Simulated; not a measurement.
**TaClOF2: geometry optimisation**

Aim: relax TaClOF2 at this level.

Program: an electronic-structure code. Level of theory: RKS r2SCAN-D4/def2-TZVP. These are calculated values, not measurements.

### 1 Where the work starts

SMILES `[O]=[Ta]([F])([F])[Cl]`, 5 atoms, charge 0, spin multiplicity 1.

Atoms are counted from 1 here; the program's logs count them from 0.

Bond lengths: O1–Ta2 1.726 Å, Ta2–F3 1.884 Å, Ta2–F4 1.884 Å, Ta2–Cl5 2.311 Å. Angles: O1–Ta2–F3 106.4°, O1–Ta2–F4 106.4°, O1–Ta2–Cl5 106.9°, F3–Ta2–F4 112.2°, F3–Ta2–Cl5 112.2°, F4–Ta2–Cl5 112.3°.

As a file:

```xyz
5
charge 0, multiplicity 1
O    -0.3886   -0.2072    1.6638
Ta    0.0078   -0.0943   -0.0123
F     1.6343   -1.0176   -0.2371
F    -1.4089   -0.9087   -0.9496
Cl    0.2053    2.1542   -0.5062
```

### 2 Relaxation

Input file input.yaml:

```yaml
crystal:
  periodic: [false, false, false]
  atoms:
    - { symbol: O, position_ang: [-0.388621, -0.20721, 1.663844] }
    - { symbol: Ta, position_ang: [0.007836, -0.094296, -0.01235] }
    - { symbol: F, position_ang: [1.634319, -1.017609, -0.237107] }
    - { symbol: F, position_ang: [-1.408923, -0.908745, -0.949595] }
    - { symbol: Cl, position_ang: [0.205289, 2.15416, -0.506192] }
basis:
  gaussian: { orbitals: def2-TZVP }
hamiltonian:
  xc: r2scan
  dispersion: d4
output:
  forces: true
relax:
  f_tol: 0.003
  max_steps: 120
```

Started as:

```sh
> dft run input.yaml --threads 1 --pin off --max-ram 2560MiB --backend cpu --events-out ev --progress --plain --runs-dir out
```

The log of the run:

```text
Warning: RAYON_NUM_THREADS=1 ignored (pool sized by the plan → 1); use --threads N
The last accepted step is kept in <dir> (removed where the run ends without a failure and the disk answers)
Engine: dft, aarch64-unknown-linux-gnu
Functional definition: r2SCAN
  parameter k0 = 0.174
  parameter k1 = 0.065
  parameter a1 = 4.9479
  exchange = r2scan_x(k0 = k0, k1 = k1, a1 = a1)
  correlation = r2scan_c
1056 factors; their error is unknown
mean field evaluation 1: about -21550.3189 eV, gradient 9.0e1 eV
mean field evaluation 2: about -21331.2317 eV, gradient 2.9e2 eV
mean field evaluation 4: about -21559.0306 eV, gradient 5.3e1 eV
mean field evaluation 8: about -21563.7454 eV, gradient 8.7e-1 eV
mean field evaluation 16: about -21563.7360 eV, gradient 1.6e-3 eV
mean field -21563.73601364 eV, -792.4526820759 hartree, gradient 1.3e-5 eV, S^2 0.000000; 0 other end points of the search recorded, 0 dependent functions left out
the calculation of the forces begins
reference -21563.73602637 eV, -792.4526825438 hartree; 28, 28 occupied and 142, 142 virtual orbitals, 1056 factors
relax step   1: F+E_penalty+E_count = -21563.76364981 eV  Δ(F+E_penalty+E_count) = +0.000e0 eV  max|allowed force component| = 7.006e-1 eV/Å  Δτ_max = 0.0000 Å  (33 SCF iters, accepted)
these checks for a lower state are left out or cut short: starts, cluster_reference, orbital_swaps, neighbouring_geometries, increment
1056 factors; their error is unknown
mean field -21563.75155617 eV, -792.4532532536 hartree, gradient 1.0e-5 eV, S^2 0.000000; 0 other end points of the search recorded, 0 dependent functions left out
the calculation of the forces begins
reference -21563.75156895 eV, -792.4532537230 hartree; 28, 28 occupied and 142, 142 virtual orbitals, 1056 factors
relax step   2: F+E_penalty+E_count = -21563.77933358 eV  Δ(F+E_penalty+E_count) = -1.568e-2 eV  max|allowed force component| = 2.221e-1 eV/Å  Δτ_max = 0.0359 Å  (35 SCF iters, accepted)
these checks for a lower state are left out or cut short: starts, cluster_reference, orbital_swaps, neighbouring_geometries, increment
1056 factors; their error is unknown
mean field evaluation 32: about -21563.7531 eV, gradient 1.2e-4 eV
mean field -21563.75306230 eV, -792.4533086027 hartree, gradient 2.0e-5 eV, S^2 0.000000; 0 other end points of the search recorded, 0 dependent functions left out
the calculation of the forces begins
reference -21563.75307507 eV, -792.4533090719 hartree; 28, 28 occupied and 142, 142 virtual orbitals, 1056 factors
relax step   3: F+E_penalty+E_count = -21563.78083085 eV  Δ(F+E_penalty+E_count) = -1.497e-3 eV  max|allowed force component| = 2.350e-2 eV/Å  Δτ_max = 0.0158 Å  (35 SCF iters, accepted)
these checks for a lower state are left out or cut short: starts, cluster_reference, orbital_swaps, neighbouring_geometries, increment
1056 factors; their error is unknown
mean field -21563.75320013 eV, -792.4533136679 hartree, gradient 9.8e-6 eV, S^2 0.000000; 0 other end points of the search recorded, 0 dependent functions left out
the calculation of the forces begins
reference -21563.75321290 eV, -792.4533141371 hartree; 28, 28 occupied and 142, 142 virtual orbitals, 1056 factors
relax step   4: F+E_penalty+E_count = -21563.78096117 eV  Δ(F+E_penalty+E_count) = -1.303e-4 eV  max|allowed force component| = 1.363e-2 eV/Å  Δτ_max = 0.0033 Å  (34 SCF iters, accepted)
these checks for a lower state are left out or cut short: starts, cluster_reference, orbital_swaps, neighbouring_geometries, increment
1056 factors; their error is unknown
mean field -21563.75322573 eV, -792.4533146088 hartree, gradient 1.0e-5 eV, S^2 0.000000; 0 other end points of the search recorded, 0 dependent functions left out
the calculation of the forces begins
reference -21563.75323850 eV, -792.4533150780 hartree; 28, 28 occupied and 142, 142 virtual orbitals, 1056 factors
relax step   5: F+E_penalty+E_count = -21563.78098485 eV  Δ(F+E_penalty+E_count) = -2.368e-5 eV  max|allowed force component| = 1.028e-3 eV/Å  Δτ_max = 0.0019 Å  (36 SCF iters, accepted)
1056 factors; their error is unknown
mean field evaluation 64: about -21563.7532 eV, gradient 1.7e-2 eV
mean field -21563.75322573 eV, -792.4533146088 hartree, gradient 1.8e-5 eV, S^2 0.000000; 1 other end points of the search recorded, 0 dependent functions left out
the calculation of the forces begins
reference -21563.75323850 eV, -792.4533150780 hartree; 28, 28 occupied and 142, 142 virtual orbitals, 1056 factors
Total energy: -21563.78099762 eV, -792.4543352069 hartree
Atom 0 at    -0.390552    -0.214044     1.671361 Å, force    -0.000150    -0.000160     0.000639 eV/Å
Atom 1 at     0.003786    -0.091457     0.006362 Å, force     0.000238     0.000457    -0.001028 eV/Å
Atom 2 at     1.613577    -1.004761    -0.249576 Å, force    -0.000274    -0.000063     0.000087 eV/Å
Atom 3 at    -1.383709    -0.896705    -0.951494 Å, force     0.000211    -0.000079     0.000200 eV/Å
Atom 4 at     0.206799     2.133266    -0.518053 Å, force    -0.000026    -0.000156     0.000101 eV/Å
Dipole moment:     0.082776     0.067662    -0.343041 e Å
```

Wall time 2 min (1 thread of Arm Neoverse N1, shared host); peak memory 0.23 GiB.

The steps of the relaxation:

| step | energy from step 1 (eV) | largest force component (eV/Å) |
| --- | --- | --- |
| 1 | 0.0000 | 0.7006 |
| 2 | -0.0157 | 0.2221 |
| 3 | -0.0172 | 0.0235 |
| 4 | -0.0173 | 0.0136 |
| 5 | -0.0173 | 0.0010 |

Bond lengths before and after, largest changes first:

| bond | before (Å) | after (Å) | change (Å) |
| --- | --- | --- | --- |
| Ta2–Cl5 | 2.311 | 2.295 | -0.016 |
| Ta2–F4 | 1.884 | 1.868 | -0.015 |
| Ta2–F3 | 1.884 | 1.868 | -0.015 |
| O1–Ta2 | 1.726 | 1.715 | -0.011 |

### 3 Summary of results

| quantity | value |
| --- | --- |
| energy gained | 0.0173 eV |
| root mean square move | 0.023 Å |
| dipole moment | 1.73 D |

In words: Bond lengths: O1–Ta2 1.715 Å, Ta2–F3 1.868 Å, Ta2–F4 1.868 Å, Ta2–Cl5 2.295 Å. Angles: O1–Ta2–F3 107.2°, O1–Ta2–F4 107.2°, O1–Ta2–Cl5 108.1°, F3–Ta2–F4 111.0°, F3–Ta2–Cl5 111.5°, F4–Ta2–Cl5 111.5°. No frequencies were computed here.
